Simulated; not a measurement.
# C7H7F: geometry at several levels

Aim: geometry at several levels, for C7H7F, with the cost of each level.

Computed with an electronic-structure code (the levels named in each step, unless a step's input says otherwise).

## Step 1: Starting point

Bond lengths (14 of 15 bonds, heavy atoms first): C1–C2 1.498 Å, C2–C3 1.389 Å, C3–C4 1.383 Å, C4–C5 1.382 Å, C5–F6 1.352 Å, C5–C7 1.382 Å, C2–C8 1.391 Å, C7–C8 1.383 Å, C1–H9 1.089 Å, C1–H10 1.090 Å, C1–H11 1.085 Å, C3–H12 1.080 Å, C4–H13 1.079 Å, C7–H14 1.079 Å. Angles (14 of 24 angles, heavy atoms first): C1–C2–C3 120.8°, C1–C2–C8 120.5°, C3–C2–C8 118.8°, C2–C3–C4 121.1°, C3–C4–C5 118.7°, C4–C5–F6 119.2°, C4–C5–C7 121.8°, F6–C5–C7 119.1°, C5–C7–C8 118.6°, C2–C8–C7 121.1°, C2–C1–H9 110.7°, C2–C1–H10 109.9°, C2–C1–H11 111.0°, C2–C3–H12 119.5°.

Coordinates:

```xyz
15

C     2.9392   -0.3125   -0.0714
C     1.4500   -0.1545   -0.0218
C     0.6238   -1.2583    0.1465
C    -0.7525   -1.1235    0.1716
C    -1.2976    0.1379    0.0261
F    -2.6416    0.2819    0.0522
C    -0.5052    1.2577   -0.1444
C     0.8687    1.1006   -0.1665
H     3.2567   -1.1663    0.5254
H     3.2609   -0.4789   -1.1000
H     3.4380    0.5797    0.2937
H     1.0621   -2.2389    0.2601
H    -1.3990   -1.9770    0.3024
H    -0.9623    2.2284   -0.2556
H     1.4990    1.9679   -0.2982
```

## Step 2: A rough first relaxation, PBE-D4/def2-SVP

This run stands in another session on the same molecule. It ended at:

```xyz
15

C     2.9645   -0.3171   -0.0770
C     1.4664   -0.1543   -0.0193
C     0.6189   -1.2685    0.1526
C    -0.7764   -1.1328    0.1736
C    -1.3342    0.1413    0.0205
F    -2.6744    0.2833    0.0439
C    -0.5271    1.2721   -0.1458
C     0.8658    1.1137   -0.1639
H     3.3062   -1.1831    0.5237
H     3.3118   -0.4881   -1.1193
H     3.4895    0.5852    0.2944
H     1.0612   -2.2698    0.2761
H    -1.4388   -1.9999    0.3089
H    -0.9973    2.2598   -0.2569
H     1.5040    2.0024   -0.2914
```

## Step 3: Relaxation, HF/STO-3G

input.yaml

```yaml
crystal:
  periodic: [false, false, false]
  atoms:
    - { symbol: C, position_ang: [2.96447483, -0.31709702, -0.07704423] }
    - { symbol: C, position_ang: [1.46637198, -0.15429615, -0.01933602] }
    - { symbol: C, position_ang: [0.61893652, -1.26851836, 0.15260663] }
    - { symbol: C, position_ang: [-0.77640075, -1.13277179, 0.17362785] }
    - { symbol: C, position_ang: [-1.33418705, 0.1412899, 0.0205451] }
    - { symbol: F, position_ang: [-2.6744118, 0.28334326, 0.04388998] }
    - { symbol: C, position_ang: [-0.52711533, 1.27213416, -0.14583755] }
    - { symbol: C, position_ang: [0.86583645, 1.11368943, -0.16386653] }
    - { symbol: H, position_ang: [3.30620409, -1.18314299, 0.5236992] }
    - { symbol: H, position_ang: [3.31183707, -0.48813007, -1.11926987] }
    - { symbol: H, position_ang: [3.4894677, 0.58522849, 0.29436482] }
    - { symbol: H, position_ang: [1.06120608, -2.26980227, 0.27609736] }
    - { symbol: H, position_ang: [-1.43880186, -1.99985074, 0.3089273] }
    - { symbol: H, position_ang: [-0.99728268, 2.25981652, -0.25690783] }
    - { symbol: H, position_ang: [1.50402476, 2.00243762, -0.29139621] }
basis:
  gaussian: { orbitals: STO-3G }
hamiltonian:
  xc: hf
relax:
  f_tol: 0.004
  max_steps: 150
```

Command:

```
$ dft run input.yaml --threads 4 --pin off --max-ram 10240MiB --backend cpu --events-out ev --progress --plain --runs-dir out
```

Log:

```text
Warning: RAYON_NUM_THREADS=4 ignored (pool sized by the plan → 4); use --threads N
The last accepted step is kept in <dir> (removed where the run ends without a failure and the disk answers)
Engine: dft, aarch64-unknown-linux-gnu
Functional definition: HF
  exchange = exact_x
  correlation = 0
741 factors; integrals over basis functions are off by at most 1.1e-5 eV
mean field evaluation 1: about -9900.4418 eV, gradient 2.5e1 eV
mean field evaluation 2: about -9900.6952 eV, gradient 2.5e1 eV
mean field evaluation 4: about -9903.0435 eV, gradient 2.3e0 eV
mean field evaluation 8: about -9903.0660 eV, gradient 5.2e-2 eV
mean field -9903.06604310 eV, -363.9309645448 hartree, gradient 8.8e-5 eV, S^2 0.000000; 0 other end points of the search recorded, 0 dependent functions left out
the calculation of the forces begins
reference -9903.06604310 eV, -363.9309645448 hartree; 29, 29 occupied and 18, 18 virtual orbitals, 741 factors
relax step   1: F+E_penalty+E_count = -9903.06604310 eV  Δ(F+E_penalty+E_count) = +0.000e0 eV  max|allowed force component| = 1.917e0 eV/Å  Δτ_max = 0.0000 Å  (26 SCF iters, accepted)
these checks for a lower state are left out or cut short: starts, cluster_reference, orbital_swaps, neighbouring_geometries, increment
741 factors; integrals over basis functions are off by at most 1.2e-5 eV
mean field evaluation 16: about -9903.1870 eV, gradient 1.0e-5 eV
mean field -9903.18703443 eV, -363.9354108941 hartree, gradient 1.0e-5 eV, S^2 0.000000; 0 other end points of the search recorded, 0 dependent functions left out
the calculation of the forces begins
reference -9903.18703443 eV, -363.9354108941 hartree; 29, 29 occupied and 18, 18 virtual orbitals, 741 factors
relax step   2: F+E_penalty+E_count = -9903.18703443 eV  Δ(F+E_penalty+E_count) = -1.210e-1 eV  max|allowed force component| = 2.676e-1 eV/Å  Δτ_max = 0.0382 Å  (28 SCF iters, accepted)
these checks for a lower state are left out or cut short: starts, cluster_reference, orbital_swaps, neighbouring_geometries, increment
741 factors; integrals over basis functions are off by at most 1.2e-5 eV
mean field -9903.18801520 eV, -363.9354469366 hartree, gradient 1.2e-5 eV, S^2 0.000000; 0 other end points of the search recorded, 0 dependent functions left out
the calculation of the forces begins
reference -9903.18801520 eV, -363.9354469366 hartree; 29, 29 occupied and 18, 18 virtual orbitals, 741 factors
relax step   3: F+E_penalty+E_count = -9903.18801520 eV  Δ(F+E_penalty+E_count) = -9.808e-4 eV  max|allowed force component| = 5.365e-2 eV/Å  Δτ_max = 0.0079 Å  (29 SCF iters, accepted)
these checks for a lower state are left out or cut short: starts, cluster_reference, orbital_swaps, neighbouring_geometries, increment
741 factors; integrals over basis functions are off by at most 1.2e-5 eV
mean field -9903.18819521 eV, -363.9354535519 hartree, gradient 1.2e-5 eV, S^2 0.000000; 0 other end points of the search recorded, 0 dependent functions left out
the calculation of the forces begins
reference -9903.18819521 eV, -363.9354535519 hartree; 29, 29 occupied and 18, 18 virtual orbitals, 741 factors
relax step   4: F+E_penalty+E_count = -9903.18819521 eV  Δ(F+E_penalty+E_count) = -1.800e-4 eV  max|allowed force component| = 1.698e-2 eV/Å  Δτ_max = 0.0052 Å  (29 SCF iters, accepted)
these checks for a lower state are left out or cut short: starts, cluster_reference, orbital_swaps, neighbouring_geometries, increment
741 factors; integrals over basis functions are off by at most 1.2e-5 eV
mean field evaluation 32: about -9902.9376 eV, gradient 2.9e-1 eV
mean field -9903.18821276 eV, -363.9354541969 hartree, gradient 1.2e-5 eV, S^2 0.000000; 0 other end points of the search recorded, 0 dependent functions left out
the calculation of the forces begins
reference -9903.18821276 eV, -363.9354541969 hartree; 29, 29 occupied and 18, 18 virtual orbitals, 741 factors
relax step   5: F+E_penalty+E_count = -9903.18821276 eV  Δ(F+E_penalty+E_count) = -1.755e-5 eV  max|allowed force component| = 3.888e-3 eV/Å  Δτ_max = 0.0010 Å  (30 SCF iters, accepted)
741 factors; integrals over basis functions are off by at most 1.2e-5 eV
mean field -9903.18821276 eV, -363.9354541969 hartree, gradient 1.2e-5 eV, S^2 0.000000; 1 other end points of the search recorded, 0 dependent functions left out
the calculation of the forces begins
reference -9903.18821276 eV, -363.9354541969 hartree; 29, 29 occupied and 18, 18 virtual orbitals, 741 factors
Total energy: -9903.18821276 eV, -363.9354541969 hartree
Atom 0 at     2.964348    -0.316863    -0.075531 Å, force     0.001461    -0.000123     0.000723 eV/Å
Atom 1 at     1.447522    -0.152956    -0.024203 Å, force     0.000762    -0.000126    -0.001168 eV/Å
Atom 2 at     0.617328    -1.257350     0.145176 Å, force     0.001116     0.001862     0.000263 eV/Å
Atom 3 at    -0.759437    -1.122045     0.172289 Å, force    -0.001505     0.001160    -0.000360 eV/Å
Atom 4 at    -1.327828     0.141446     0.026714 Å, force     0.001467    -0.000103     0.000560 eV/Å
Atom 5 at    -2.676260     0.284782     0.053592 Å, force    -0.003888     0.000417     0.000073 eV/Å
Atom 6 at    -0.512726     1.258262    -0.143887 Å, force    -0.001699    -0.000856    -0.000202 eV/Å
Atom 7 at     0.861787     1.101598    -0.168163 Å, force     0.000687    -0.001966     0.000956 eV/Å
Atom 8 at     3.282264    -1.165804     0.522173 Å, force    -0.000464     0.000563    -0.000659 eV/Å
Atom 9 at     3.299002    -0.484149    -1.097968 Å, force     0.000116     0.000013     0.000434 eV/Å
Atom 10 at     3.462575     0.573284     0.296576 Å, force    -0.000600    -0.000578    -0.000482 eV/Å
Atom 11 at     1.054597    -2.241279     0.260489 Å, force     0.002266    -0.000496     0.000168 eV/Å
Atom 12 at    -1.400784    -1.982985     0.306223 Å, force    -0.000949     0.000656    -0.000262 eV/Å
Atom 13 at    -0.963579     2.235533    -0.254134 Å, force    -0.001052    -0.000493    -0.000049 eV/Å
Atom 14 at     1.491351     1.972855    -0.299246 Å, force     0.002282     0.000069     0.000006 eV/Å
Dipole moment:     0.260010    -0.028301    -0.010601 e Å
```

Run time: 2.6 s. Hardware: 4 threads of Arm Neoverse V2, shared host; peak memory 0.11 GiB.

Relaxation path:

| step | energy from step 1 (eV) | largest force component (eV/Å) |
| --- | --- | --- |
| 1 | 0.0000 | 1.9170 |
| 2 | -0.1210 | 0.2676 |
| 3 | -0.1220 | 0.0536 |
| 4 | -0.1222 | 0.0170 |
| 5 | -0.1222 | 0.0039 |

Step 1 is the start.

Before: Bond lengths (14 of 15 bonds, heavy atoms first): C1–C2 1.508 Å, C2–C3 1.410 Å, C3–C4 1.402 Å, C4–C5 1.399 Å, C5–F6 1.348 Å, C5–C7 1.399 Å, C2–C8 1.410 Å, C7–C8 1.402 Å, C1–H9 1.108 Å, C1–H10 1.112 Å, C1–H11 1.108 Å, C3–H12 1.102 Å, C4–H13 1.100 Å, C7–H14 1.100 Å. Angles (14 of 24 angles, heavy atoms first): C1–C2–C3 121.1°, C1–C2–C8 121.1°, C3–C2–C8 117.8°, C2–C3–C4 121.6°, C3–C4–C5 118.9°, C4–C5–F6 119.4°, C4–C5–C7 121.3°, F6–C5–C7 119.4°, C5–C7–C8 118.9°, C2–C8–C7 121.6°, C2–C1–H9 111.7°, C2–C1–H10 111.3°, C2–C1–H11 111.7°, C2–C3–H12 119.4°.

After: Bond lengths (14 of 15 bonds, heavy atoms first): C1–C2 1.527 Å, C2–C3 1.392 Å, C3–C4 1.384 Å, C4–C5 1.393 Å, C5–F6 1.356 Å, C5–C7 1.393 Å, C2–C8 1.392 Å, C7–C8 1.384 Å, C1–H9 1.086 Å, C1–H10 1.089 Å, C1–H11 1.086 Å, C3–H12 1.083 Å, C4–H13 1.082 Å, C7–H14 1.082 Å. Angles (14 of 24 angles, heavy atoms first): C1–C2–C3 120.8°, C1–C2–C8 120.8°, C3–C2–C8 118.5°, C2–C3–C4 121.2°, C3–C4–C5 119.5°, C4–C5–F6 120.0°, C4–C5–C7 120.1°, F6–C5–C7 120.0°, C5–C7–C8 119.5°, C2–C8–C7 121.2°, C2–C1–H9 110.9°, C2–C1–H10 110.7°, C2–C1–H11 110.9°, C2–C3–H12 119.5°.

## Step 4: Relaxation, HF/6-31G*

Changes to input.yaml since step 3:

```diff
@@ -19,3 +19,3 @@
 basis:
-  gaussian: { orbitals: STO-3G }
+  gaussian: { orbitals: "6-31G*" }
 hamiltonian:
```

Command:

```
$ dft run input.yaml --threads 4 --pin off --max-ram 10240MiB --backend cpu --events-out ev --progress --plain --runs-dir out
```

Log:

```text
Warning: RAYON_NUM_THREADS=4 ignored (pool sized by the plan → 4); use --threads N
[... 5 set-up lines as earlier in the session ...]
1529 factors; integrals over basis functions are off by at most 4.2e-4 eV
mean field evaluation 1: about -10026.0824 eV, gradient 3.5e1 eV
mean field evaluation 2: about -10026.2196 eV, gradient 3.5e1 eV
mean field evaluation 4: about -10029.6483 eV, gradient 5.3e0 eV
mean field evaluation 8: about -10029.7235 eV, gradient 2.2e-4 eV
mean field -10029.72350812 eV, -368.5855405327 hartree, gradient 1.5e-5 eV, S^2 0.000000; 0 other end points of the search recorded, 0 dependent functions left out
the calculation of the forces begins
reference -10029.72350812 eV, -368.5855405327 hartree; 29, 29 occupied and 105, 105 virtual orbitals, 1529 factors
relax step   1: F+E_penalty+E_count = -10029.72350812 eV  Δ(F+E_penalty+E_count) = +0.000e0 eV  max|allowed force component| = 1.096e0 eV/Å  Δτ_max = 0.0000 Å  (37 SCF iters, accepted)
these checks for a lower state are left out or cut short: starts, cluster_reference, orbital_swaps, neighbouring_geometries, increment
1529 factors; integrals over basis functions are off by at most 3.9e-4 eV
mean field evaluation 16: about -10029.8731 eV, gradient 3.0e-3 eV
mean field -10029.87310918 eV, -368.5910382702 hartree, gradient 3.1e-5 eV, S^2 0.000000; 0 other end points of the search recorded, 0 dependent functions left out
the calculation of the forces begins
reference -10029.87310918 eV, -368.5910382702 hartree; 29, 29 occupied and 105, 105 virtual orbitals, 1529 factors
relax step   2: F+E_penalty+E_count = -10029.87310918 eV  Δ(F+E_penalty+E_count) = -1.496e-1 eV  max|allowed force component| = 3.256e-1 eV/Å  Δτ_max = 0.0376 Å  (35 SCF iters, accepted)
these checks for a lower state are left out or cut short: starts, cluster_reference, orbital_swaps, neighbouring_geometries, increment
1529 factors; integrals over basis functions are off by at most 3.8e-4 eV
mean field -10029.87954574 eV, -368.5912748093 hartree, gradient 3.1e-5 eV, S^2 0.000000; 0 other end points of the search recorded, 0 dependent functions left out
the calculation of the forces begins
reference -10029.87954574 eV, -368.5912748093 hartree; 29, 29 occupied and 105, 105 virtual orbitals, 1529 factors
relax step   3: F+E_penalty+E_count = -10029.87954574 eV  Δ(F+E_penalty+E_count) = -6.437e-3 eV  max|allowed force component| = 4.822e-2 eV/Å  Δτ_max = 0.0101 Å  (38 SCF iters, accepted)
these checks for a lower state are left out or cut short: starts, cluster_reference, orbital_swaps, neighbouring_geometries, increment
1529 factors; integrals over basis functions are off by at most 3.8e-4 eV
mean field -10029.87962177 eV, -368.5912776034 hartree, gradient 8.9e-6 eV, S^2 0.000000; 0 other end points of the search recorded, 0 dependent functions left out
the calculation of the forces begins
reference -10029.87962177 eV, -368.5912776034 hartree; 29, 29 occupied and 105, 105 virtual orbitals, 1529 factors
relax step   4: F+E_penalty+E_count = -10029.87962177 eV  Δ(F+E_penalty+E_count) = -7.603e-5 eV  max|allowed force component| = 3.561e-2 eV/Å  Δτ_max = 0.0046 Å  (29 SCF iters, accepted)
these checks for a lower state are left out or cut short: starts, cluster_reference, orbital_swaps, neighbouring_geometries, increment
1529 factors; integrals over basis functions are off by at most 3.8e-4 eV
mean field evaluation 32: about -10029.7279 eV, gradient 5.4e-1 eV
mean field -10029.87967366 eV, -368.5912795102 hartree, gradient 2.1e-5 eV, S^2 0.000000; 0 other end points of the search recorded, 0 dependent functions left out
the calculation of the forces begins
reference -10029.87967366 eV, -368.5912795102 hartree; 29, 29 occupied and 105, 105 virtual orbitals, 1529 factors
relax step   5: F+E_penalty+E_count = -10029.87967366 eV  Δ(F+E_penalty+E_count) = -5.189e-5 eV  max|allowed force component| = 1.622e-3 eV/Å  Δτ_max = 0.0018 Å  (26 SCF iters, accepted)
1529 factors; integrals over basis functions are off by at most 3.8e-4 eV
mean field -10029.87967366 eV, -368.5912795102 hartree, gradient 2.1e-5 eV, S^2 0.000000; 1 other end points of the search recorded, 0 dependent functions left out
the calculation of the forces begins
reference -10029.87967366 eV, -368.5912795102 hartree; 29, 29 occupied and 105, 105 virtual orbitals, 1529 factors
Total energy: -10029.87967366 eV, -368.5912795102 hartree
Atom 0 at     2.952149    -0.315906    -0.077885 Å, force    -0.000713     0.000127     0.000422 eV/Å
Atom 1 at     1.450110    -0.153113    -0.023380 Å, force     0.001622    -0.000331    -0.001211 eV/Å
Atom 2 at     0.616615    -1.252657     0.146693 Å, force    -0.000091     0.000005     0.000242 eV/Å
Atom 3 at    -0.761823    -1.118047     0.171182 Å, force     0.000276     0.000360    -0.000051 eV/Å
Atom 4 at    -1.304798     0.138705     0.024083 Å, force    -0.000459     0.000071     0.000228 eV/Å
Atom 5 at    -2.629111     0.279317     0.049196 Å, force     0.000109     0.000009     0.000151 eV/Å
Atom 6 at    -0.515897     1.254678    -0.143990 Å, force     0.000209    -0.000419    -0.000159 eV/Å
Atom 7 at     0.860176     1.097703    -0.165530 Å, force    -0.000086     0.000112     0.000565 eV/Å
Atom 8 at     3.278374    -1.160712     0.518448 Å, force    -0.000080    -0.000480    -0.000091 eV/Å
Atom 9 at     3.291669    -0.483189    -1.096572 Å, force     0.000158    -0.000010     0.000008 eV/Å
Atom 10 at     3.457644     0.568264     0.294247 Å, force     0.000023     0.000445    -0.000223 eV/Å
Atom 11 at     1.046419    -2.232098     0.264002 Å, force    -0.000592     0.000030     0.000367 eV/Å
Atom 12 at    -1.408338    -1.965203     0.304629 Å, force     0.000093    -0.000125    -0.000254 eV/Å
Atom 13 at    -0.974601     2.219842    -0.251286 Å, force     0.000111     0.000030    -0.000235 eV/Å
Atom 14 at     1.481573     1.966747    -0.293737 Å, force    -0.000580     0.000178     0.000241 eV/Å
Dipole moment:     0.407237    -0.043770    -0.012407 e Å
```

Run time: 7.9 s. Hardware: 4 threads of Arm Neoverse V2, shared host; peak memory 0.37 GiB.

The steps of the relaxation:

```csv
step,energy from step 1 (eV),largest force component (eV/Å)
1,0.0000,1.0959
2,-0.1496,0.3256
3,-0.1560,0.0482
4,-0.1561,0.0356
5,-0.1562,0.0016
```

Step 1 is the start.

Before: Bond lengths (14 of 15 bonds, heavy atoms first): C1–C2 1.508 Å, C2–C3 1.410 Å, C3–C4 1.402 Å, C4–C5 1.399 Å, C5–F6 1.348 Å, C5–C7 1.399 Å, C2–C8 1.410 Å, C7–C8 1.402 Å, C1–H9 1.108 Å, C1–H10 1.112 Å, C1–H11 1.108 Å, C3–H12 1.102 Å, C4–H13 1.100 Å, C7–H14 1.100 Å. Angles (14 of 24 angles, heavy atoms first): C1–C2–C3 121.1°, C1–C2–C8 121.1°, C3–C2–C8 117.8°, C2–C3–C4 121.6°, C3–C4–C5 118.9°, C4–C5–F6 119.4°, C4–C5–C7 121.3°, F6–C5–C7 119.4°, C5–C7–C8 118.9°, C2–C8–C7 121.6°, C2–C1–H9 111.7°, C2–C1–H10 111.3°, C2–C1–H11 111.7°, C2–C3–H12 119.4°.

After: Bond lengths (14 of 15 bonds, heavy atoms first): C1–C2 1.512 Å, C2–C3 1.390 Å, C3–C4 1.385 Å, C4–C5 1.377 Å, C5–F6 1.332 Å, C5–C7 1.377 Å, C2–C8 1.390 Å, C7–C8 1.385 Å, C1–H9 1.084 Å, C1–H10 1.087 Å, C1–H11 1.084 Å, C3–H12 1.076 Å, C4–H13 1.074 Å, C7–H14 1.074 Å. Angles (14 of 24 angles, heavy atoms first): C1–C2–C3 121.0°, C1–C2–C8 121.0°, C3–C2–C8 118.0°, C2–C3–C4 121.5°, C3–C4–C5 118.6°, C4–C5–F6 119.1°, C4–C5–C7 121.8°, F6–C5–C7 119.1°, C5–C7–C8 118.6°, C2–C8–C7 121.5°, C2–C1–H9 111.3°, C2–C1–H10 111.1°, C2–C1–H11 111.3°, C2–C3–H12 119.6°.

[end of part 1 of 2]
